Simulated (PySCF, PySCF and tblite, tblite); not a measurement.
# C₆H₆O₃: conformers and averaged spectra

Which conformers does C₆H₆O₃ (`COC(=O)c1ccoc1`) populate, and what do their averaged NMR parameters look like?

Programs: PySCF 2.14.0 with density-fitted response routines of our own, and tblite 0.8.0. All values are computed, except where a source is named. Atoms count from 0 throughout.

## (1) The molecule as given

15 atoms, charge 0, multiplicity 1; geometry from: MMFF94s geometry.

Bonds of the start (Å): C0–H10 1.10, C0–H11 1.10, C0–H9 1.10, C0–O1 1.41, C2–C4 1.44, C2–O3 1.24, C4–C5 1.42, C4–C8 1.39, C5–C6 1.38, C5–H12 1.09, C6–H13 1.09, C6–O7 1.35, C8–H14 1.09, O1–C2 1.36, O7–C8 1.36.

## (2) GFN2-xTB relaxation, conformer 1

What the job is given:

```
{"job": {"xc": "GFN2-xTB", "basis": "xTB", "kind": "relax"}, "charge": 0, "multiplicity": 1}
C     -2.824800     0.153400     0.478900
O     -1.432000    -0.040700     0.609400
C     -0.702800     0.232600    -0.505700
O     -1.204000     0.635200    -1.569300
C      0.707000     0.016900    -0.316800
C      1.420400    -0.429500     0.821200
C      2.753700    -0.459800     0.463800
O      2.912900    -0.062700    -0.817300
C      1.672800     0.219200    -1.294000
H     -3.054600     1.203600     0.256700
H     -3.243800    -0.503800    -0.295700
H     -3.311400    -0.098900     1.434000
H      1.012800    -0.691400     1.800200
H      3.667500    -0.731200     0.983600
H      1.622100     0.565000    -2.321500
```

Command:

```console
> OMP_NUM_THREADS=1 python ens_run.py task.json out
```

One launch serves the whole session.

The program printed:

```text
step      E/eV     max force
  0    -764.43978    2.519
  1    -764.51319    3.069
  2    -764.56512    0.493
  3    -764.57183    0.253
  4    -764.57718    0.205
  5    -764.58023    0.176
  6    -764.58279    0.101
  7    -764.58411    0.101
  8    -764.58484    0.070
  9    -764.58530    0.062
 10    -764.58560    0.046
 11    -764.58581    0.041
 12    -764.58602    0.049
 13    -764.58630    0.053
 14    -764.58653    0.036
 15    -764.58653    0.036
 16    -764.58660    0.024
 17    -764.58668    0.025
 18    -764.58671    0.027
 19    -764.58678    0.033
 20    -764.58694    0.034
 21    -764.58703    0.029
 22    -764.58720    0.038
 23    -764.58742    0.052
 24    -764.58764    0.045
 25    -764.58778    0.034
 26    -764.58789    0.031
 27    -764.58799    0.036
 28    -764.58812    0.043
 29    -764.58823    0.034
 30    -764.58831    0.025
 31    -764.58836    0.024
 32    -764.58839    0.021
 33    -764.58841    0.015
 34    -764.58843    0.011
 35    -764.58844    0.009
 36    -764.58845    0.007
 37    -764.58845    0.005
 38    -764.58846    0.004
```

Relaxing gained 0.149 eV and moved the atoms by 0.05 Å on average (rms).

GFN2-xTB relaxation, conformer 2:

What the job is given:

```
{"job": {"xc": "GFN2-xTB", "basis": "xTB", "kind": "relax"}, "charge": 0, "multiplicity": 1}
C      2.918600     0.196300     0.200000
O      1.575300    -0.273900    -0.013000
C      0.624700     0.507000     0.557500
O      0.839000     1.548100     1.169900
C     -0.723900    -0.000800     0.338100
C     -1.965100     0.560400     0.762200
C     -2.950400    -0.274300     0.309200
O     -2.406600    -1.313800    -0.367000
C     -1.061000    -1.148700    -0.356400
H      3.594400    -0.501200    -0.277100
H      3.036000     1.182300    -0.260600
H      3.141700     0.231600     1.270900
H     -2.103800     1.469300     1.348000
H     -4.025500    -0.275700     0.387000
H     -0.497800    -1.898600    -0.868700
```

The program printed:

```text
step      E/eV     max force
  0    -764.48444    1.606
  1    -764.52821    1.860
  2    -764.55464    0.313
  3    -764.56163    0.233
  4    -764.56719    0.207
  5    -764.57089    0.167
  6    -764.57349    0.118
  7    -764.57522    0.123
  8    -764.57624    0.081
  9    -764.57684    0.067
 10    -764.57717    0.047
 11    -764.57741    0.044
 12    -764.57767    0.060
 13    -764.57787    0.049
 14    -764.57799    0.023
 15    -764.57799    0.023
 16    -764.57802    0.021
 17    -764.57805    0.022
 18    -764.57806    0.014
 19    -764.57807    0.015
 20    -764.57808    0.009
 21    -764.57808    0.007
 22    -764.57809    0.007
 23    -764.57809    0.008
 24    -764.57809    0.005
 25    -764.57810    0.005
 26    -764.57810    0.005
 27    -764.57810    0.005
 28    -764.57810    0.003
```

Gain 0.094 eV; displacement 0.03 Å root mean square.

## (3) DFT optimisation, start 1: PBE0-D3(BJ)/def2-SVP

What the job is given:

```
{"job": {"kind": "geom", "xc": "PBE0", "basis": "def2-SVP", "d3": "d3bj", "grid": 1, "maxiter": 40}, "charge": 0, "multiplicity": 1}
C     -2.810343     0.146957     0.495927
O     -1.405891    -0.035779     0.580132
C     -0.714234     0.246211    -0.534929
O     -1.076156     1.050476    -1.358309
C      0.520425    -0.538481    -0.620358
C      0.792675    -1.824163    -0.068724
C      2.069753    -2.112098    -0.425707
O      2.601417    -1.108801    -1.150467
C      1.670667    -0.164175    -1.267171
H     -3.044041     1.186728     0.257562
H     -3.230051    -0.492326    -0.283652
H     -3.212093    -0.122261     1.469296
H      0.118904    -2.424183     0.505139
H      2.693267    -2.962838    -0.235378
H      1.908691     0.724311    -1.817291
```

The program printed:

```text
step      E/eV     max force
  0    -12437.37049   0.7202
  1    -12437.47380   0.4653
  2    -12437.51438   0.6809
  3    -12437.52790   0.7895
  4    -12437.54064   0.5033
  5    -12437.54241   0.8159
  6    -12437.52548   1.3339
  7    -12437.56481   0.4568
  8    -12437.56473   0.6982
  9    -12437.57432   0.2018
 10    -12437.57627   0.5744
 11    -12437.58031   0.2413
 12    -12437.58009   0.3032
 13    -12437.58406   0.0889
 14    -12437.58514   0.0825
 15    -12437.58590   0.1084
 16    -12437.58629   0.2294
 17    -12437.58685   0.1519
 18    -12437.58761   0.1073
 19    -12437.58860   0.1315
 20    -12437.58942   0.1155
 21    -12437.58818   0.2338
 22    -12437.59026   0.0491
 23    -12437.59057   0.0477
 24    -12437.59073   0.0484
 25    -12437.59085   0.0234
```

Wall time 5.5 min (1 thread of Arm Neoverse V1, shared host); peak memory 0.6 GiB.

Gain 0.220 eV; displacement 0.36 Å root mean square.

## (4) DFT optimisation, start 2: PBE0-D3(BJ)/def2-SVP

What the job is given:

```
{"job": {"kind": "geom", "xc": "PBE0", "basis": "def2-SVP", "d3": "d3bj", "grid": 1, "maxiter": 40}, "charge": 0, "multiplicity": 1}
C      2.899430     0.197884     0.201472
O      1.564780    -0.250567     0.015821
C      0.610588     0.524404     0.561621
O      0.734973     1.711138     0.730895
C     -0.579139    -0.255560     0.915711
C     -1.916243     0.235183     0.975883
C     -2.679852    -0.825316     1.340588
O     -1.919714    -1.924875     1.508726
C     -0.657843    -1.582189     1.253525
H      3.536104    -0.530296    -0.293907
H      3.032365     1.187941    -0.239804
H      3.136536     0.254548     1.266001
H     -2.227079     1.237722     0.771102
H     -3.733286    -0.928498     1.508518
H      0.099124    -2.336086     1.336819
```

The program printed:

```text
step      E/eV     max force
  0    -12437.38193   0.7325
  1    -12437.48997   0.4813
  2    -12437.52865   0.6416
  3    -12437.53509   0.9018
  4    -12437.52798   0.6757
  5    -12437.55721   0.5471
  6    -12437.56697   0.2352
  7    -12437.56113   0.8737
  8    -12437.57510   0.1291
  9    -12437.57997   0.1984
 10    -12437.58210   0.1371
 11    -12437.58338   0.2210
 12    -12437.58477   0.1027
 13    -12437.58526   0.2924
 14    -12437.58649   0.1176
 15    -12437.58729   0.0998
 16    -12437.58853   0.0817
 17    -12437.58968   0.1732
 18    -12437.59127   0.1677
 19    -12437.59115   0.2197
 20    -12437.59266   0.1123
 21    -12437.59318   0.1259
 22    -12437.59384   0.0469
 23    -12437.59408   0.0619
 24    -12437.59416   0.0262
 25    -12437.59418   0.0242
```

Wall time 5.2 min (1 thread of Arm Neoverse V1, shared host); peak memory 0.58 GiB.

Gain 0.212 eV; displacement 0.35 Å root mean square.

## (5) Shieldings, conformer 1: wB97X-D/pcSseg-1 in chloroform

What the job is given:

```
{"job": {"xc": "wB97X-D", "basis": "pcSseg-1", "solvent": "chloroform", "kind": "nmr", "pop": true}, "charge": 0, "multiplicity": 1}
C     -2.871518     0.188536     0.443960
O     -1.613929    -0.448920     0.316530
C     -0.754098     0.129199    -0.533121
O     -1.004752     1.131350    -1.155603
C      0.513417    -0.608681    -0.607378
C      0.922815    -1.798878     0.080452
C      2.183935    -2.057139    -0.357071
O      2.574366    -1.120497    -1.255312
C      1.568738    -0.251583    -1.403365
H     -2.753991     1.227314     0.788752
H     -3.403299     0.204041    -0.519149
H     -3.439687    -0.394159     1.179144
H      0.340002    -2.368559     0.799292
H      2.908046    -2.836281    -0.135344
H      1.712943     0.573835    -2.095719
```

The program printed:

```text
coarse grid: 13496 points
cycle   1  E = -457.4317179902  dE =  2.129e+00  |g| = 1.008e+00  |ddm| = 3.673e+00
cycle   2  E = -457.3430163481  dE =  8.870e-02  |g| = 1.295e+00  |ddm| = 1.589e+00
cycle   3  E = -457.6215208711  dE = -2.785e-01  |g| = 1.324e-01  |ddm| = 9.471e-01
cycle   4  E = -457.6240506634  dE = -2.530e-03  |g| = 7.254e-02  |ddm| = 1.272e-01
cycle   5  E = -457.6250102482  dE = -9.596e-04  |g| = 1.163e-02  |ddm| = 5.465e-02
cycle   6  E = -457.6250437580  dE = -3.351e-05  |g| = 5.634e-03  |ddm| = 1.555e-02
cycle   7  E = -457.6250524826  dE = -8.725e-06  |g| = 1.242e-03  |ddm| = 5.902e-03
final grid: 133104 points
cycle   8  E = -457.7109603666  dE = -1.633e-04  |g| = 4.079e-03  |ddm| = 4.376e-02
cycle   9  E = -457.7109629693  dE = -2.603e-06  |g| = 3.312e-03  |ddm| = 7.684e-03
cycle  10  E = -457.7109649082  dE = -1.939e-06  |g| = 1.061e-03  |ddm| = 2.548e-03
cycle  11  E = -457.7109651207  dE = -2.125e-07  |g| = 4.297e-04  |ddm| = 1.353e-03
cycle  12  E = -457.7109651650  dE = -4.435e-08  |g| = 8.588e-05  |ddm| = 4.140e-04
cycle  13  E = -457.7109651688  dE = -3.764e-09  |g| = 5.777e-05  |ddm| = 1.859e-04
cycle  14  E = -457.7109651700  dE = -1.219e-09  |g| = 1.608e-05  |ddm| = 8.457e-05
cycle  15  E = -457.7109651701  dE = -1.413e-10  |g| = 6.438e-06  |ddm| = 3.273e-05
converged SCF energy = -457.7109651701

GIAO shielding tensors (ppm)
atom      isotropic    diamagn.    paramagn.     s11        s22        s33       span
  0 C      131.849     241.821    -109.972    102.268    116.849    176.429     74.160
  1 O      152.064     403.409    -251.345    -26.650    236.299    246.542    273.191
  2 C       14.533     249.845    -235.312    -78.950     49.115     73.433    152.383
  3 O      -53.067     406.335    -459.402   -284.443   -194.597    319.839    604.282
  4 C       59.919     256.523    -196.605    -12.836     59.195    133.397    146.233
  5 C       67.493     247.420    -179.927    -20.318     63.212    159.585    179.902
  6 C       34.906     255.595    -220.689    -42.516     44.012    103.222    145.738
  7 O       28.765     399.075    -370.310   -115.667    -61.695    263.655    379.322
  8 C       27.784     253.051    -225.266    -55.751     29.506    109.598    165.349
  9 H       27.406      28.519      -1.113     23.735     25.167     33.315      9.579
 10 H       27.486      27.123       0.362     23.791     25.187     33.479      9.688
 11 H       27.480      27.082       0.398     23.400     26.081     32.958      9.558
 12 H       24.354      30.904      -6.550     21.510     24.840     26.712      5.202
 13 H       23.811      28.518      -4.707     20.612     24.994     25.827      5.215
 14 H       23.060      31.036      -7.976     19.690     23.679     25.811      6.121
```

It took 49 s on 1 thread of Arm Neoverse V1, shared host; peak memory 1.1 GiB.

Key values: HOMO -8.92 eV, LUMO 0.87 eV; dipole 2.48 D.

## (6) Single-point energy, conformer 1: CAM-B3LYP/def2-SVPD in chloroform

Changed since step 5:

```diff
@@ -1,2 +1,2 @@
-{"job": {"xc": "wB97X-D", "basis": "pcSseg-1", "solvent": "chloroform", "kind": "nmr", "pop": true}, "charge": 0, "multiplicity": 1}
+{"job": {"xc": "CAM-B3LYP", "basis": "def2-SVPD", "solvent": "chloroform", "kind": "sp"}, "charge": 0, "multiplicity": 1}
 C     -2.871518     0.188536     0.443960
```

The program printed:

```text
coarse grid: 13496 points
cycle   1  E = -457.1217878622  dE =  1.989e+00  |g| = 9.529e-01  |ddm| = 7.885e+00
cycle   2  E = -456.9714876391  dE =  1.503e-01  |g| = 1.360e+00  |ddm| = 3.677e+00
cycle   3  E = -457.2974724488  dE = -3.260e-01  |g| = 1.472e-01  |ddm| = 2.444e+00
cycle   4  E = -457.3006364794  dE = -3.164e-03  |g| = 7.827e-02  |ddm| = 3.100e-01
cycle   5  E = -457.3017901220  dE = -1.154e-03  |g| = 1.158e-02  |ddm| = 1.080e-01
cycle   6  E = -457.3018176474  dE = -2.753e-05  |g| = 5.599e-03  |ddm| = 3.156e-02
cycle   7  E = -457.3018253598  dE = -7.712e-06  |g| = 1.133e-03  |ddm| = 1.249e-02
final grid: 133104 points
cycle   8  E = -457.4037164858  dE = -3.764e-05  |g| = 4.255e-03  |ddm| = 1.189e-01
cycle   9  E = -457.4037151075  dE =  1.378e-06  |g| = 5.270e-03  |ddm| = 1.829e-02
cycle  10  E = -457.4037203580  dE = -5.251e-06  |g| = 5.960e-04  |ddm| = 7.542e-03
cycle  11  E = -457.4037204286  dE = -7.062e-08  |g| = 2.052e-04  |ddm| = 1.235e-03
cycle  12  E = -457.4037204390  dE = -1.044e-08  |g| = 9.399e-05  |ddm| = 4.715e-04
cycle  13  E = -457.4037204410  dE = -1.955e-09  |g| = 2.435e-05  |ddm| = 1.646e-04
cycle  14  E = -457.4037204412  dE = -2.234e-10  |g| = 1.176e-05  |ddm| = 8.312e-05
converged SCF energy = -457.4037204412
```

Run time: 23 s. Hardware: 1 thread of Arm Neoverse V1, shared host; peak memory 1 GiB.

In short: HOMO -8.37 eV, LUMO 0.09 eV; dipole 2.65 D.

## (7) Shieldings, conformer 2: wB97X-D/pcSseg-1 in chloroform

What the job is given:

```
{"job": {"xc": "wB97X-D", "basis": "pcSseg-1", "solvent": "chloroform", "kind": "nmr", "pop": false}, "charge": 0, "multiplicity": 1}
C      2.940855     0.256607     0.237589
O      1.705453    -0.380168     0.505548
C      0.651847     0.437153     0.652342
O      0.723781     1.636895     0.565856
C     -0.583209    -0.307464     0.927948
C     -1.881200     0.266516     1.127242
C     -2.714598    -0.783388     1.350262
O     -2.027496    -1.951155     1.302820
C     -0.746100    -1.661747     1.048736
H      3.683757    -0.543142     0.136310
H      2.886917     0.846343    -0.690475
H      3.220263     0.933767     1.058296
H     -2.127581     1.325030     1.101375
H     -3.779433    -0.864990     1.550550
H     -0.052512    -2.494826     0.978572
```

The program printed:

```text
coarse grid: 13496 points
cycle   1  E = -457.4323706060  dE =  2.129e+00  |g| = 1.007e+00  |ddm| = 3.683e+00
cycle   2  E = -457.3422289550  dE =  9.014e-02  |g| = 1.296e+00  |ddm| = 1.604e+00
cycle   3  E = -457.6220152717  dE = -2.798e-01  |g| = 1.327e-01  |ddm| = 9.581e-01
cycle   4  E = -457.6245571736  dE = -2.542e-03  |g| = 7.150e-02  |ddm| = 1.217e-01
cycle   5  E = -457.6254654485  dE = -9.083e-04  |g| = 1.189e-02  |ddm| = 5.313e-02
cycle   6  E = -457.6254995610  dE = -3.411e-05  |g| = 5.793e-03  |ddm| = 1.558e-02
cycle   7  E = -457.6255088159  dE = -9.255e-06  |g| = 1.314e-03  |ddm| = 6.388e-03
final grid: 133104 points
cycle   8  E = -457.7111201315  dE = -1.592e-04  |g| = 3.607e-03  |ddm| = 4.366e-02
cycle   9  E = -457.7111229853  dE = -2.854e-06  |g| = 2.085e-03  |ddm| = 7.153e-03
cycle  10  E = -457.7111238933  dE = -9.080e-07  |g| = 9.099e-04  |ddm| = 2.158e-03
cycle  11  E = -457.7111240683  dE = -1.750e-07  |g| = 3.618e-04  |ddm| = 1.186e-03
cycle  12  E = -457.7111240969  dE = -2.858e-08  |g| = 8.723e-05  |ddm| = 3.060e-04
cycle  13  E = -457.7111241003  dE = -3.418e-09  |g| = 4.245e-05  |ddm| = 1.753e-04
cycle  14  E = -457.7111241010  dE = -6.877e-10  |g| = 1.477e-05  |ddm| = 6.756e-05
converged SCF energy = -457.7111241010

GIAO shielding tensors (ppm)
atom      isotropic    diamagn.    paramagn.     s11        s22        s33       span
  0 C      131.902     242.027    -110.124    102.555    116.710    176.441     73.886
  1 O      157.112     403.706    -246.594    -27.273    235.676    262.934    290.207
  2 C       14.672     250.098    -235.425    -77.723     49.208     72.532    150.254
  3 O      -65.123     406.360    -471.483   -319.089   -195.441    319.162    638.252
  4 C       60.251     256.427    -196.176     -7.107     55.004    132.856    139.964
  5 C       66.420     247.148    -180.728    -25.122     63.831    160.550    185.671
  6 C       34.757     255.235    -220.479    -43.791     43.926    104.135    147.926
  7 O       28.535     399.376    -370.841   -114.478    -55.448    255.531    370.009
  8 C       29.677     253.470    -223.793    -48.889     27.718    110.202    159.091
  9 H       27.530      27.152       0.378     23.455     26.099     33.037      9.582
 10 H       27.414      28.882      -1.468     23.738     25.165     33.339      9.602
 11 H       27.461      27.049       0.412     23.783     25.165     33.434      9.651
 12 H       24.185      30.576      -6.391     21.566     24.865     26.125      4.559
 13 H       23.775      28.290      -4.515     20.585     24.987     25.753      5.169
 14 H       23.287      31.465      -8.177     19.604     23.975     26.282      6.679
```

Wall time 32 s (1 thread of Arm Neoverse V1, shared host); peak memory 1.1 GiB.

This run: HOMO -8.92 eV, LUMO 0.85 eV; dipole 1.98 D.

## (8) Single-point energy, conformer 2: CAM-B3LYP/def2-SVPD in chloroform

Changed since step 7:

```diff
@@ -1,2 +1,2 @@
-{"job": {"xc": "wB97X-D", "basis": "pcSseg-1", "solvent": "chloroform", "kind": "nmr", "pop": false}, "charge": 0, "multiplicity": 1}
+{"job": {"xc": "CAM-B3LYP", "basis": "def2-SVPD", "solvent": "chloroform", "kind": "sp"}, "charge": 0, "multiplicity": 1}
 C      2.940855     0.256607     0.237589
```

The program printed:

```text
coarse grid: 13496 points
cycle   1  E = -457.1221140296  dE =  1.989e+00  |g| = 9.519e-01  |ddm| = 7.897e+00
cycle   2  E = -456.9705485675  dE =  1.516e-01  |g| = 1.361e+00  |ddm| = 3.683e+00
cycle   3  E = -457.2975466704  dE = -3.270e-01  |g| = 1.479e-01  |ddm| = 2.496e+00
cycle   4  E = -457.3007699895  dE = -3.223e-03  |g| = 7.688e-02  |ddm| = 2.846e-01
cycle   5  E = -457.3018540979  dE = -1.084e-03  |g| = 1.202e-02  |ddm| = 1.074e-01
cycle   6  E = -457.3018828811  dE = -2.878e-05  |g| = 5.921e-03  |ddm| = 3.323e-02
cycle   7  E = -457.3018915128  dE = -8.632e-06  |g| = 1.231e-03  |ddm| = 1.426e-02
final grid: 133104 points
cycle   8  E = -457.4039388367  dE = -3.751e-05  |g| = 4.204e-03  |ddm| = 1.249e-01
cycle   9  E = -457.4039373186  dE =  1.518e-06  |g| = 5.289e-03  |ddm| = 1.778e-02
cycle  10  E = -457.4039426280  dE = -5.309e-06  |g| = 5.967e-04  |ddm| = 7.605e-03
cycle  11  E = -457.4039426993  dE = -7.133e-08  |g| = 2.022e-04  |ddm| = 1.299e-03
cycle  12  E = -457.4039427096  dE = -1.032e-08  |g| = 9.076e-05  |ddm| = 4.575e-04
cycle  13  E = -457.4039427115  dE = -1.818e-09  |g| = 2.440e-05  |ddm| = 1.471e-04
cycle  14  E = -457.4039427117  dE = -2.105e-10  |g| = 1.130e-05  |ddm| = 8.544e-05
converged SCF energy = -457.4039427117
```

Run time: 21 s. Hardware: 1 thread of Arm Neoverse V1, shared host; peak memory 1.1 GiB.

This run: HOMO -8.38 eV, LUMO 0.09 eV; dipole 2.03 D.

## (9) Couplings, conformer 1: B3LYP/pcSseg-1+pcJ-1

What the job is given:

```
{"job": {"xc": "B3LYP", "basis": {"default": "pcSseg-1", "H": "pcJ-1"}, "nuclei": ["H", "F", "P", "Si", "B"], "kind": "j"}, "charge": 0, "multiplicity": 1}
C     -2.871518     0.188536     0.443960
O     -1.613929    -0.448920     0.316530
C     -0.754098     0.129199    -0.533121
O     -1.004752     1.131350    -1.155603
C      0.513417    -0.608681    -0.607378
C      0.922815    -1.798878     0.080452
C      2.183935    -2.057139    -0.357071
O      2.574366    -1.120497    -1.255312
C      1.568738    -0.251583    -1.403365
H     -2.753991     1.227314     0.788752
H     -3.403299     0.204041    -0.519149
H     -3.439687    -0.394159     1.179144
H      0.340002    -2.368559     0.799292
H      2.908046    -2.836281    -0.135344
H      1.712943     0.573835    -2.095719
```

The program printed:

```text
coarse grid: 13496 points
cycle   1  E = -457.5864537479  dE =  1.776e+00  |g| = 1.015e+00  |ddm| = 3.588e+00
cycle   2  E = -457.1228711240  dE =  4.636e-01  |g| = 1.865e+00  |ddm| = 2.401e+00
cycle   3  E = -457.7498352711  dE = -6.270e-01  |g| = 3.494e-01  |ddm| = 1.841e+00
cycle   4  E = -457.7714277888  dE = -2.159e-02  |g| = 1.204e-01  |ddm| = 3.319e-01
cycle   5  E = -457.7738843528  dE = -2.457e-03  |g| = 2.919e-02  |ddm| = 8.965e-02
cycle   6  E = -457.7740601962  dE = -1.758e-04  |g| = 1.033e-02  |ddm| = 3.156e-02
cycle   7  E = -457.7740789526  dE = -1.876e-05  |g| = 4.179e-03  |ddm| = 1.062e-02
cycle   8  E = -457.7740824174  dE = -3.465e-06  |g| = 8.560e-04  |ddm| = 3.679e-03
final grid: 133104 points
cycle   9  E = -457.8755727226  dE = -3.830e-05  |g| = 8.225e-03  |ddm| = 2.588e-02
cycle  10  E = -457.8755503852  dE =  2.234e-05  |g| = 1.365e-02  |ddm| = 1.492e-02
cycle  11  E = -457.8755851138  dE = -3.473e-05  |g| = 2.188e-03  |ddm| = 1.058e-02
cycle  12  E = -457.8755860785  dE = -9.647e-07  |g| = 4.122e-04  |ddm| = 1.785e-03
cycle  13  E = -457.8755861027  dE = -2.423e-08  |g| = 2.026e-04  |ddm| = 4.337e-04
cycle  14  E = -457.8755861102  dE = -7.480e-09  |g| = 6.666e-05  |ddm| = 1.822e-04
cycle  15  E = -457.8755861111  dE = -8.458e-10  |g| = 1.795e-05  |ddm| = 6.795e-05
converged SCF energy = -457.8755861111

Indirect spin-spin couplings (Hz)
  i      j    bonds     total        FC       PSO       DSO        SD
  9 H   10 H    2    -13.325   -13.195     2.066    -2.196         -
  9 H   11 H    2    -11.099   -10.850     2.316    -2.565         -
  9 H   14 H    6     -0.246    -0.127     0.492    -0.611         -
 10 H   11 H    2    -11.234   -10.987     2.312    -2.559         -
 10 H   14 H    6     -0.255    -0.136     0.489    -0.608         -
 11 H   14 H    6     -0.181    -0.006     0.841    -1.016         -
 12 H   13 H    3      2.219     2.521     0.849    -1.151         -
 12 H   14 H    4      0.399     0.800     1.801    -2.202         -
 13 H   14 H    4      1.322     1.702     1.958    -2.339         -
```

Run time: 28 s. Hardware: 1 thread of Arm Neoverse V1, shared host; peak memory 0.94 GiB.

Key values: HOMO -6.87 eV, LUMO -1.05 eV; dipole 2.09 D.

(Continued in part 2 of 2.)
